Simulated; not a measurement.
Consider vertical energies of changing the electron count of CH6AlFSi, SMILES F[CH2][AlH][SiH3] (the DFT code, driven from Python).

`ip.py`
```python
# -*- coding: utf-8 -*-
import dft

BASIS_SET = "def2-TZVP"
METHOD = "mp2"


def energy_of(molecule, charge=0, unpaired=0):
    calc = (
        molecule.calculation()
        .basis(gaussian=BASIS_SET)
        .correlation(METHOD)
    )
    if charge:
        calc = calc.charge(charge)
    if unpaired:
        calc = calc.spin("collinear", total=unpaired)
    return calc.run(threads=1).report["free_energy_ev"]

GEOMETRY = """
F    -1.93220    0.89330    0.31980
C    -0.83390    1.68600    0.15960
Al    0.69390    0.47630   -0.11140
Si    0.48000   -1.85230   -0.11570
H    -0.92960    2.34450   -0.74090
H    -0.67130    2.32060    1.06790
H     2.21670    1.08500   -0.29040
H     1.73660   -2.51700   -0.32410
H    -0.16500   -2.26700    1.21630
H    -0.51200   -2.22050   -1.17800
"""

molecule = dft.Crystal.molecule()
for line in GEOMETRY.strip().splitlines():
    symbol, *xyz = line.split()
    molecule = molecule.atom(symbol, [float(v) for v in xyz])

parent = energy_of(molecule, 0, 0)
cation = energy_of(molecule, 1, 1)
print(f"E(N)   = {parent:.5f} eV")
print(f"E(N-1) = {cation:.5f} eV  (1 unpaired)")
print(f"vertical ionisation energy {cation - parent:.3f} eV")
```

What does it cost to change the electron count at this fixed geometry?

At this unrelaxed geometry removing an electron costs 9.64 eV.

What the script printed:

```console
$ python ip.py
E(N)   = -18293.90442 eV
E(N-1) = -18284.26741 eV  (1 unpaired)
vertical ionisation energy 9.637 eV
```

What to keep in mind:
- The settings weren't tested for convergence.
- The geometry is a force-field or estimated start, not a minimum of this method, and the basis set is short of its limit. All parts are taken at fixed geometry, without zero-point energy. At an unrelaxed start these energies can be a whole eV from those at the minimum, and a small affinity can change sign.
- Run time: 20 s on 1 thread of Intel(R) Xeon(R) 6975P-C (Granite Rapids), on a shared host, peak memory 0.43 GiB.

(A comment or docstring line of the script was reworded after the run, the code is as it ran; lines on the test bed's own set-up are left out of the output.)
